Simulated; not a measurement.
# NbP2: the cost of one run

Method: DFT r2SCAN, scalar-relativistic, plane waves, PAW.

1 further run of the same task is left out (set aside as unsound or not needed).

**1. The system as given**

Symmetry: C2/m, No. 12, monoclinic system. Conventional cell: a = 8.872 Å, b = 3.294 Å, c = 7.558 Å, α = 90.00°, β = 119.06°, γ = 90.00°. Nb (site symmetry m) is surrounded by 8 P at 2.58 to 2.63 Å. P (site symmetry m) is surrounded by 5 Nb at 2.61 to 2.63 Å. P (site symmetry m) is surrounded by 1 P at 2.20 Å and 3 Nb at 2.58 Å.

Coordinates:

```cif
data_structure
_symmetry_space_group_name_H-M 'C2/m'
_symmetry_Int_Tables_number 12
_cell_length_a 8.8718
_cell_length_b 3.2943
_cell_length_c 7.5585
_cell_angle_alpha 90.000
_cell_angle_beta 119.056
_cell_angle_gamma 90.000
_cell_volume 193.10
loop_
_atom_site_label
_atom_site_type_symbol
_atom_site_symmetry_multiplicity
_atom_site_Wyckoff_symbol
_atom_site_fract_x
_atom_site_fract_y
_atom_site_fract_z
_atom_site_occupancy
Nb1 Nb 4 i 0.34016 0.50000 0.79926 1
P1 P 4 i 0.09683 0.50000 0.90123 1
P2 P 4 i 0.13323 0.00000 0.52639 1
```

It goes back to an entry of the Materials Project, which need not be the stable form.

This cell was relaxed beforehand with the same method: volume 16.09 Å³/atom, gap on the mesh none (metal).

**2. Target pressure -2 GPa**

The input, input.yaml:

```yaml
crystal:
  lattice:
    - [4.4644409601, -1.6577264779, 0.0015804574]
    - [4.4644409601, 1.6577264779, 0.0015804574]
    - [-3.6968227871, 0.0, 6.648395981]
  atoms:
    - { symbol: Nb, position: [0.8401605867, 0.8401605867, 0.7992551272] }
    - { symbol: Nb, position: [0.1598394133, 0.1598394133, 0.2007448728] }
    - { symbol: P, position: [0.5968330664, 0.5968330664, 0.9012260913] }
    - { symbol: P, position: [0.4031669336, 0.4031669336, 0.0987739087] }
    - { symbol: P, position: [0.1332273768, 0.1332273768, 0.5263881006] }
    - { symbol: P, position: [0.8667726232, 0.8667726232, 0.4736118994] }
basis:
  ecutwfc: 500
kpoints:
  mp_grid: { grid: [12, 12, 6] }
hamiltonian:
  xc: r2scan
scf:
  occupations: { method: gaussian, width: 0.1 }
output:
  forces: true
  stress: true
  eigenvalues: true
relax:
  adjacent_minimum: "off"
  f_tol: 0.008
  max_steps: 50
  cell: { stress_tol: 0.08, p_target: -2.0 }
```

The run is started by

```console
dft run input.yaml --threads 1 --pin off --max-ram 2560MiB --backend cpu --events-out ev --progress --plain --runs-dir out
```

Q: Estimate wall time and peak memory on 1 thread of Intel Xeon Platinum 8488C (Sapphire Rapids), shared host.

About 6.2 min, with a peak of 1.2 GiB.
